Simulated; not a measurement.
# SiF4 alone in a box

Method: DFT PBE+D3(BJ), scalar-relativistic, plane waves, PAW.

### 1 The starting structure

Bond lengths: Si1–F2 1.553 Å, Si1–F3 1.567 Å, Si1–F4 1.602 Å, Si1–F5 1.590 Å. Angles: F2–Si1–F3 110.1°, F2–Si1–F4 108.2°, F2–Si1–F5 109.6°, F3–Si1–F4 109.9°, F3–Si1–F5 109.9°, F4–Si1–F5 109.1°.

Structure file:

```xyz
5

Si    7.0091    7.2404    7.4994
F     7.8886    8.1616    8.3881
F     7.9168    6.3324    6.6014
F     6.0840    8.1676    6.5776
F     6.0832    6.3362    8.4224
```

### 2 Relaxation

Input file input.yaml:

```yaml
crystal:
  lattice:
    - [14.0, 0.0, 0.0]
    - [0.0, 14.5, 0.0]
    - [0.0, 0.0, 15.0]
  atoms:
    - { symbol: Si, position: [0.5006522486, 0.499336409, 0.4999566759] }
    - { symbol: F, position: [0.5634713045, 0.5628682409, 0.5592037595] }
    - { symbol: F, position: [0.5654840048, 0.4367202416, 0.440092155] }
    - { symbol: F, position: [0.4345681715, 0.5632797584, 0.4385060351] }
    - { symbol: F, position: [0.4345159952, 0.4369803468, 0.5614939649] }
  symmetry: { detect: false }
basis:
  ecutwfc: 420
kpoints:
  mp_grid: { grid: [1, 1, 1] }
hamiltonian:
  xc: pbe
  dispersion: d3bj
scf:
  occupations: { method: gaussian, width: 0.005 }
output:
  forces: true
  eigenvalues: true
relax:
  adjacent_minimum: "off"
  f_tol: 0.01
  max_steps: 120
```

The run is started by

```console
$ dft run input.yaml --threads 4 --pin off --max-ram 11264MiB --backend cpu --events-out ev --progress --plain --runs-dir out
```

What time and memory should one allow on 4 threads of AMD EPYC 7R43 (Zen 3), shared host?

About 15 s, with a peak of 1.4 GiB.
